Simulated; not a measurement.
# Na2Rh: one candidate structure

Aim: relax Na2Rh from this start, MoSi2 (C11b) type (I4/mmm, No. 139), and see where it ends.

Method: DFT PBE, scalar-relativistic, plane waves, PAW.

1 further run of the same task is left out (it didn't finish).

## 1. Starting point

It takes space group I4/mmm (No. 139, tetragonal). Conventional cell: a = 3.494 Å, b = 3.494 Å, c = 8.572 Å, α = 90.00°, β = 90.00°, γ = 90.00°. Around Na (site symmetry 4mm) lie 5 Na at 2.83 to 2.87 Å and 5 Rh at 2.85 to 2.87 Å. Rh (site symmetry 4/mmm) is surrounded by 10 Na at 2.85 to 2.87 Å.

Coordinates:

```cif
data_structure
_symmetry_space_group_name_H-M 'I4/mmm'
_symmetry_Int_Tables_number 139
_cell_length_a 3.4944
_cell_length_b 3.4944
_cell_length_c 8.5721
_cell_angle_alpha 90.000
_cell_angle_beta 90.000
_cell_angle_gamma 90.000
_cell_volume 104.67
loop_
_atom_site_label
_atom_site_type_symbol
_atom_site_symmetry_multiplicity
_atom_site_Wyckoff_symbol
_atom_site_fract_x
_atom_site_fract_y
_atom_site_fract_z
_atom_site_occupancy
Na1 Na 4 e 0.50000 0.50000 0.16500 1
Rh1 Rh 2 a 0.00000 0.00000 0.00000 1
```

This is candidate A: MoSi2 (C11b) type (I4/mmm, No. 139).

## 2. Quick check of gap, pressure and forces (candidate A)

Input file input.yaml:

```yaml
crystal:
  lattice:
    - [-1.7471880872, 1.7471880872, 4.2860707763]
    - [1.7471880872, -1.7471880872, 4.2860707763]
    - [1.7471880872, 1.7471880872, -4.2860707763]
  atoms:
    - { symbol: Na, position: [0.665, 0.665, 0.0] }
    - { symbol: Na, position: [0.335, 0.335, 0.0] }
    - { symbol: Rh, position: [0.0, 0.0, 0.0] }
basis:
  ecutwfc: 420
kpoints:
  mp_grid: { grid: [8, 8, 8] }
hamiltonian:
  xc: pbe
scf:
  occupations: { method: gaussian, width: 0.1 }
  lower_state_search: "off"
output:
  forces: true
  stress: true
  eigenvalues: true
```

Started as:

```bash
$ dft run input.yaml --threads 1 --pin off --max-ram 2560MiB --backend cpu --events-out ev --progress --plain --runs-dir out
```

Log (excerpt; [...] marks lines left out):

```text
[...]
SCF converged after 8 iterations
Free energy (F): -9373.979342 eV
[...]
E sigma→0 (E₀):  -9373.972460 eV
Entropy (-TS):   -0.013766 eV (-4.589 meV/atom)
Fermi energy:    8.600117 eV
[...]
--- Forces (eV/Å), atoms counted from 1 ---
  atom   1  Na     0.00000000    -0.00000000    -0.10054607
  atom   2  Na    -0.00000000    -0.00000000     0.10054607
  atom   3  Rh    -0.00000000     0.00000000     0.00000000
[...]
--- Stress (GPa, compression-positive) ---
        4.832147      -0.000000      -0.000000
       -0.000000       4.832147       0.000000
       -0.000000       0.000000      11.073804
  P = ⅓ Tr σ = 6.9127 GPa (69.127 kbar)
--- Band table (eV; the first three rows and the last of 59) ---
  k-point 0: bands = ["-67.9106", "-42.8335", "-42.7823", "-35.9118", "-35.9118", "-35.7773", "-14.8573", "-14.7942", "-14.7942", "-14.6742", "-14.6742", "-14.6526", "4.3120", "7.1370", "7.3197", "8.3143", "8.3143", "8.5787", "12.3854", "14.9431", "16.5848", "17.8439"]
[...]
```

Run time: 3.6 s. Hardware: 1 thread of Arm Neoverse V1, shared host; peak memory 0.33 GiB.

The probe gives pressure 6.9 GPa, largest force 0.10 eV/Å, gap on this mesh none (metal). With stress or forces this large, a rough relaxation on a coarse mesh goes ahead of the careful one.

[end of part 1 of 3]
